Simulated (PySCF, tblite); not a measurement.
# C5H11AsOSi: geometry, infrared bands and NMR shifts

Aim: predict the infrared bands and NMR shifts of C5H11AsOSi (`C=C[SiH2]C(=O)CC[AsH2]`).

The runs use tblite 0.8.0 and PySCF 2.14.0, with density-fitted response routines of our own; the level of theory stands in each step. All values are computed, except where a source is named. Atoms count from 0, in the outputs and in this text.

## (1) Starting geometry

19 atoms, charge 0, multiplicity 1; geometry from: force field or distance geometry start.

Bonds of the start (Å): C0–C1 1.31, C1–Si2 1.84, Si2–C3 1.83, C3–O4 1.24, C3–C5 1.46, C5–C6 1.52, C6–As7 1.98, C0–H8 1.09, C0–H9 1.12, C1–H10 1.09, Si2–H11 1.48, Si2–H12 1.48, C5–H13 1.11, C5–H14 1.11, C6–H15 1.11, C6–H16 1.11, As7–H17 1.55, As7–H18 1.58.

## (2) Optimising the geometry with GFN2-xTB

What the job is given:

```
{"job": {"kind": "relax", "xc": "GFN2-xTB", "basis": "xTB"}, "charge": 0, "multiplicity": 1}
C     -3.215100     0.281100     0.208600
C     -2.491100    -0.730300     0.627300
Si    -1.228200    -1.588600    -0.407300
C      0.379800    -0.731000    -0.242000
O      1.378700    -1.446000    -0.111800
C      0.565700     0.719400    -0.220500
C      2.015000     1.140500    -0.062200
As     2.813500     0.478900     1.627000
H     -3.135600     0.690100    -0.802500
H     -3.972700     0.779900     0.858700
H     -2.642500    -1.072600     1.655400
H     -1.151700    -3.030300    -0.083600
H     -1.655800    -1.399500    -1.813100
H      0.259900     1.103000    -1.218700
H     -0.104100     1.174300     0.544300
H      2.096000     2.244700    -0.012900
H      2.664400     0.773000    -0.880800
H      3.875000     1.489200     2.136200
H      3.539100    -0.866700     1.221100
```

Started as:

```
OMP_NUM_THREADS=1 python probes_run.py task.json out
```

One launch serves the whole session: the jobs run in the order shown.

Log:

```text
step      E/eV     max force
  0    -662.96168    2.993
  1    -663.24971    2.704
  2    -663.46279    1.131
  3    -663.58938    1.050
  4    -663.69504    0.965
  5    -663.75287    0.797
  6    -663.80888    0.490
  7    -663.83134    0.324
  8    -663.84338    0.270
  9    -663.85087    0.199
 10    -663.85506    0.162
 11    -663.85867    0.168
 12    -663.86160    0.204
 13    -663.86477    0.202
 14    -663.86805    0.158
 15    -663.87137    0.152
 16    -663.87426    0.120
 17    -663.87668    0.112
 18    -663.87898    0.116
 19    -663.88127    0.101
 20    -663.88359    0.117
 21    -663.88623    0.159
 22    -663.88940    0.181
 23    -663.89323    0.161
 24    -663.89759    0.155
 25    -663.90176    0.164
 26    -663.90504    0.134
 27    -663.90760    0.108
 28    -663.90996    0.119
 29    -663.91231    0.149
 30    -663.91443    0.134
 31    -663.91601    0.076
 32    -663.91724    0.072
 33    -663.91846    0.094
 34    -663.91966    0.112
 35    -663.92063    0.105
 36    -663.92133    0.069
 37    -663.92194    0.073
 38    -663.92269    0.074
 39    -663.92363    0.075
 40    -663.92438    0.067
 41    -663.92501    0.064
 42    -663.92544    0.045
 43    -663.92573    0.036
 44    -663.92590    0.034
 45    -663.92606    0.038
 46    -663.92625    0.042
 47    -663.92651    0.048
 48    -663.92678    0.040
 49    -663.92700    0.037
 50    -663.92720    0.040
 51    -663.92739    0.035
 52    -663.92758    0.035
 53    -663.92770    0.022
 54    -663.92777    0.024
 55    -663.92784    0.022
 56    -663.92793    0.025
 57    -663.92803    0.029
 58    -663.92815    0.025
 59    -663.92826    0.027
 60    -663.92840    0.025
 61    -663.92855    0.034
 62    -663.92869    0.032
 63    -663.92878    0.022
 64    -663.92885    0.021
 65    -663.92893    0.028
 66    -663.92906    0.040
 67    -663.92922    0.047
 68    -663.92941    0.036
 69    -663.92957    0.035
 70    -663.92972    0.033
 71    -663.92991    0.050
 72    -663.93015    0.053
 73    -663.93039    0.041
 74    -663.93060    0.045
 75    -663.93077    0.038
 76    -663.93096    0.043
 77    -663.93116    0.043
 78    -663.93136    0.029
 79    -663.93151    0.029
 80    -663.93162    0.024
 81    -663.93175    0.029
 82    -663.93190    0.026
 83    -663.93206    0.032
 84    -663.93223    0.026
 85    -663.93239    0.032
 86    -663.93253    0.030
 87    -663.93265    0.028
 88    -663.93274    0.020
 89    -663.93281    0.018
 90    -663.93289    0.022
 91    -663.93301    0.027
 92    -663.93315    0.030
 93    -663.93329    0.024
 94    -663.93339    0.020
 95    -663.93344    0.019
 96    -663.93350    0.021
 97    -663.93357    0.023
 98    -663.93369    0.029
 99    -663.93382    0.024
100    -663.93394    0.028
101    -663.93404    0.027
102    -663.93416    0.028
103    -663.93429    0.032
104    -663.93439    0.019
105    -663.93447    0.017
106    -663.93454    0.019
107    -663.93460    0.020
108    -663.93468    0.024
109    -663.93476    0.019
110    -663.93483    0.015
111    -663.93488    0.017
112    -663.93493    0.017
113    -663.93499    0.020
114    -663.93507    0.020
115    -663.93518    0.025
116    -663.93529    0.029
117    -663.93539    0.021
118    -663.93547    0.019
119    -663.93554    0.020
120    -663.93560    0.020
121    -663.93565    0.021
122    -663.93571    0.017
123    -663.93577    0.025
124    -663.93583    0.022
125    -663.93587    0.014
126    -663.93590    0.016
127    -663.93592    0.014
128    -663.93595    0.015
129    -663.93596    0.009
```

The steps of the relaxation: (not every step is listed)

```csv
step,energy from step 0 (eV),largest force (eV/Å)
0,0.0000,2.9926
1,-0.2880,2.7039
2,-0.5011,1.1314
3,-0.6277,1.0502
4,-0.7334,0.9652
5,-0.7912,0.7973
6,-0.8472,0.4898
7,-0.8697,0.3237
8,-0.8817,0.2704
19,-0.9196,0.1012
30,-0.9528,0.1339
41,-0.9633,0.0640
52,-0.9659,0.0348
63,-0.9671,0.0223
74,-0.9689,0.0455
85,-0.9707,0.0321
96,-0.9718,0.0208
107,-0.9729,0.0202
118,-0.9738,0.0189
124,-0.9742,0.0220
125,-0.9742,0.0144
126,-0.9742,0.0163
127,-0.9742,0.0136
128,-0.9743,0.0150
129,-0.9743,0.0094
```

Close pairs (by a distance rule), those that changed most:

```csv
bond,before (Å),after (Å),change (Å)
Si2–C3,1.830,1.930,+0.100
As7–H18,1.582,1.494,-0.088
C3–C5,1.462,1.507,+0.045
C1–Si2,1.844,1.883,+0.039
C0–H9,1.116,1.079,-0.037
As7–H17,1.551,1.522,-0.029
C3–O4,1.235,1.212,-0.023
Si2–H11,1.480,1.460,-0.019
```

The final coordinates are the input of the step that follows.

## (3) Vibrational analysis with GFN2-xTB

What the job is given:

```
{"job": {"kind": "ir", "xc": "GFN2-xTB", "basis": "xTB"}, "charge": 0, "multiplicity": 1}
C     -3.515824     0.165446     0.179184
C     -2.596440    -0.703121     0.574270
Si    -1.281628    -1.473332    -0.532374
C      0.405883    -0.745246     0.055964
O      1.189420    -1.447473     0.657667
C      0.679417     0.716536    -0.190627
C      2.138529     1.106181     0.002322
As     2.916498     0.372989     1.692821
H     -3.583099     0.493640    -0.845212
H     -4.246106     0.584919     0.854330
H     -2.585381    -0.995587     1.618785
H     -1.222598    -2.922691    -0.363362
H     -1.489997    -1.078332    -1.929890
H      0.315878     0.980998    -1.188131
H      0.044238     1.245740     0.530755
H      2.210811     2.196572     0.040493
H      2.726108     0.761330    -0.851363
H      4.064719     1.371792     1.677488
H      3.819769    -0.621111     1.039746
```

Log:

```text
mode    cm-1     km/mol
  1      -9.4      1.71
  2      21.8      0.75
  3      35.5      0.33
  4     100.7      5.82
  5     110.7      1.57
  6     155.1      2.37
  7     190.5      3.19
  8     256.4      2.42
  9     283.6      1.07
 10     313.7     18.44
 11     403.8     25.38
 12     409.2      4.01
 13     493.5     43.70
 14     514.9     78.42
 15     550.3     45.30
 16     570.0      8.31
 17     641.5     24.67
 18     683.9    156.98
 19     711.5     58.54
 20     741.0    113.75
 21     747.9     55.00
 22     756.3    242.71
 23     857.7     39.06
 24     895.5     29.63
 25     919.4     18.55
 26     986.6     19.84
 27    1007.3      8.17
 28    1023.8     19.77
 29    1036.2    166.06
 30    1072.1      2.80
 31    1087.7      6.54
 32    1165.4      1.85
 33    1239.6      7.84
 34    1268.9      1.35
 35    1304.8     17.87
 36    1416.9      2.22
 37    1430.2     10.16
 38    1453.0      0.91
 39    1659.4      4.66
 40    1708.4    252.20
 41    1811.7    981.04
 42    1979.3    616.40
 43    2229.6    272.87
 44    2293.8    256.87
 45    2909.0     14.84
 46    2935.7     55.69
 47    2942.7     41.81
 48    2954.1     32.51
 49    3019.8     26.05
 50    3078.2     28.93
 51    3106.1     37.19
```

The strongest bands and the atoms that carry them (share of the mass-weighted mode):

```csv
cm⁻¹,km/mol,atoms
684,157.0,"H12 37 %, H11 27 %, C1 14 %"
756,242.7,"H12 46 %, H11 42 %"
1036,166.1,"H18 50 %, H17 48 %"
1708,252.2,"C3 59 %, O4 39 %"
1812,981.0,H17 98 %
1979,616.4,H18 98 %
2230,272.9,H12 97 %
2294,256.9,H11 97 %
```

## (4) Shielding tensors: PBE0/pcSseg-1

Settings changed since step 3:

```diff
@@ -1,2 +1,2 @@
-{"job": {"kind": "ir", "xc": "GFN2-xTB", "basis": "xTB"}, "charge": 0, "multiplicity": 1}
+{"job": {"kind": "nmr", "xc": "PBE0", "basis": "pcSseg-1"}, "charge": 0, "multiplicity": 1}
 C     -3.515824     0.165446     0.179184
```

Level: GIAO PBE0/pcSseg-1 NMR shielding, non-relativistic, gas phase.

Log:

```text
coarse grid: 72016 points
cycle   1  E = -2796.5556838472  dE = -6.053e-02  |g| = 1.021e+00  |ddm| = 4.003e+00
cycle   2  E = -2796.1424754286  dE =  4.132e-01  |g| = 1.696e+00  |ddm| = 2.133e+00
cycle   3  E = -2796.6702305548  dE = -5.278e-01  |g| = 3.872e-01  |ddm| = 1.837e+00
cycle   4  E = -2796.6958889590  dE = -2.566e-02  |g| = 8.800e-02  |ddm| = 3.204e-01
cycle   5  E = -2796.6971931395  dE = -1.304e-03  |g| = 2.791e-02  |ddm| = 1.064e-01
cycle   6  E = -2796.6973922168  dE = -1.991e-04  |g| = 8.624e-03  |ddm| = 3.210e-02
cycle   7  E = -2796.6974087005  dE = -1.648e-05  |g| = 2.491e-03  |ddm| = 8.042e-03
cycle   8  E = -2796.6974101060  dE = -1.405e-06  |g| = 9.607e-04  |ddm| = 3.072e-03
final grid: 151344 points
cycle   9  E = -2796.6974967684  dE =  3.472e-07  |g| = 1.702e-03  |ddm| = 3.219e-03
cycle  10  E = -2796.6974950680  dE =  1.700e-06  |g| = 3.261e-03  |ddm| = 3.522e-03
cycle  11  E = -2796.6974974286  dE = -2.361e-06  |g| = 2.811e-04  |ddm| = 2.342e-03
cycle  12  E = -2796.6974974455  dE = -1.687e-08  |g| = 3.890e-05  |ddm| = 2.492e-04
cycle  13  E = -2796.6974974458  dE = -2.819e-10  |g| = 9.063e-06  |ddm| = 3.521e-05
converged SCF energy = -2796.6974974458

GIAO shielding tensors (ppm)
atom      isotropic    diamagn.    paramagn.     s11        s22        s33       span
  0 C       40.503     252.720    -212.217    -84.413     44.010    161.911    246.324
  1 C       48.072     261.939    -213.867    -69.586     34.106    179.695    249.280
  2 Si     400.877     882.226    -481.349    383.476    387.101    432.055     48.579
  3 C      -63.909     254.652    -318.561   -173.568   -111.429     93.269    266.837
  4 O     -479.497     401.662    -881.159  -1315.070   -483.189    359.769   1674.838
  5 C      137.581     254.162    -116.581    106.052    139.529    167.162     61.109
  6 C      176.968     246.268     -69.300    164.828    178.190    187.887     23.059
  7 As    1707.025    2872.151   -1165.126   1536.387   1652.052   1932.635    396.247
  8 H       25.291      31.299      -6.008     21.514     25.108     29.249      7.734
  9 H       25.137      27.945      -2.808     21.940     24.789     28.682      6.743
 10 H       25.224      31.250      -6.026     22.821     25.296     27.555      4.734
 11 H       27.391      29.384      -1.993     24.344     25.844     31.985      7.641
 12 H       27.131      30.827      -3.695     25.052     26.054     30.287      5.235
 13 H       28.335      33.874      -5.538     23.273     27.641     34.091     10.819
 14 H       29.115      33.513      -4.397     24.820     28.356     34.170      9.350
 15 H       30.525      29.815       0.710     23.573     29.932     38.070     14.497
 16 H       29.602      30.142      -0.540     22.669     29.307     36.830     14.162
 17 H       28.438      27.938       0.500     20.639     24.086     40.590     19.951
 18 H       27.946      29.118      -1.172     21.280     23.864     38.694     17.414
```

Wall time 88 s (1 thread of Arm Neoverse N1, shared host); peak memory 0.95 GiB.

The references, computed at this level on geometries of the same kind, shield at (ppm): 1H TMS 31.72, 13C TMS 186.9, 29Si TMS 349.2, 17O H2O 336.1, 75As AsH3 1989. Their shielding less the atom's gives the shift. The references are single molecules in the gas phase, so shifts against H2O, NH3, PH3, H3PO4 or CFCl3 are not on the usual liquid scales and can be off by tens of ppm. Shifts against hydride references such as AlH4− lie on their own scale. Atoms listed in one row are averaged.

```csv
atoms,environment,σ (ppm),δ (ppm)
C3,carbonyl carbon,-63.9,250.8
C0,terminal =CH2 carbon,40.5,146.4
C1,alkene CH,48.1,138.9
C5,sp3 CH2 α to a carbonyl,137.6,49.3
C6,sp3 CH2 bonded to As,177.0,10.0
H9,hydrogen on a terminal =CH2 carbon,25.14,6.58
H10,hydrogen on an alkene CH,25.22,6.49
H8,hydrogen on a terminal =CH2 carbon,25.29,6.43
"H11, H12",hydrogen on a silicon bonded to 2 C,27.26,4.46
"H17, H18",hydrogen on an arsenic bonded to C,28.19,3.52
"H13, H14",hydrogen on an sp3 CH2 α to a carbonyl,28.73,2.99
"H15, H16",hydrogen on an sp3 CH2 bonded to As,30.06,1.65
Si2,"silicon bonded to 2 C, 2 H",400.9,-51.7
O4,carbonyl oxygen,-479.5,815.6
As7,"arsenic bonded to C, 2 H",1707,282
```

Charges from the same density, by scheme (e):

```csv
atoms,Mulliken,IAO,Hirshfeld,ESP fit
C0,-0.14,-0.27,-0.08,-0.37
C1,-0.51,-0.42,-0.13,-0.23
Si2,0.70,0.70,0.33,0.35
C3,0.01,0.14,0.09,0.32
O4,-0.36,-0.38,-0.19,-0.40
C5,-0.24,-0.31,-0.09,0.06
C6,-0.35,-0.43,-0.12,-0.06
As7,0.01,0.23,0.11,-0.17
```

Mayer bond orders: C0–C1 1.98, C1–Si2 0.90, Si2–C3 0.81, C3–O4 1.89, C3–C5 0.94, C5–C6 1.03, C6–As7 0.99.

## (5) Outcome

| quantity | value |
| --- | --- |
| strongest single infrared mode (GFN2-xTB) | 1812 cm⁻¹, 981 km/mol |
| zero-point energy (GFN2-xTB) | 85.0 kcal/mol |
| 13C shifts against TMS (PBE0/pcSseg-1) | 250.8, 146.4, 138.9, 49.3, 10.0 ppm |
| 1H shifts against TMS (PBE0/pcSseg-1, means over atoms taken as alike) | 6.58, 6.49, 6.43, 4.46, 3.52, 2.99, 1.65 ppm |
| 29Si shifts against TMS (PBE0/pcSseg-1) | -51.7 ppm |
| 17O shifts against H2O (PBE0/pcSseg-1) | 815.6 ppm |
| 75As shifts against AsH3 (PBE0/pcSseg-1) | 282 ppm |

**Reading.** Over 129 steps the energy fell by 0.974 eV; of the close pairs, Si2–C3 changed most, 1.830 to 1.930 Å. The lowest mode is slightly imaginary (9i cm⁻¹), a soft motion within the noise of the Hessian, so the minimum is not strictly shown. The strongest single mode, at 1812 cm⁻¹, moves mainly H17. GFN2-xTB is a fitted tight-binding method: band positions and strengths are rough. Its intensities can rank the bands wrongly. At PBE0/pcSseg-1: Shielding is most anisotropic at O4 (span 1675 ppm, paramagnetic term -881 ppm). Spin-orbit coupling is left out, which matters for shieldings and couplings at and beside the heavy atoms.
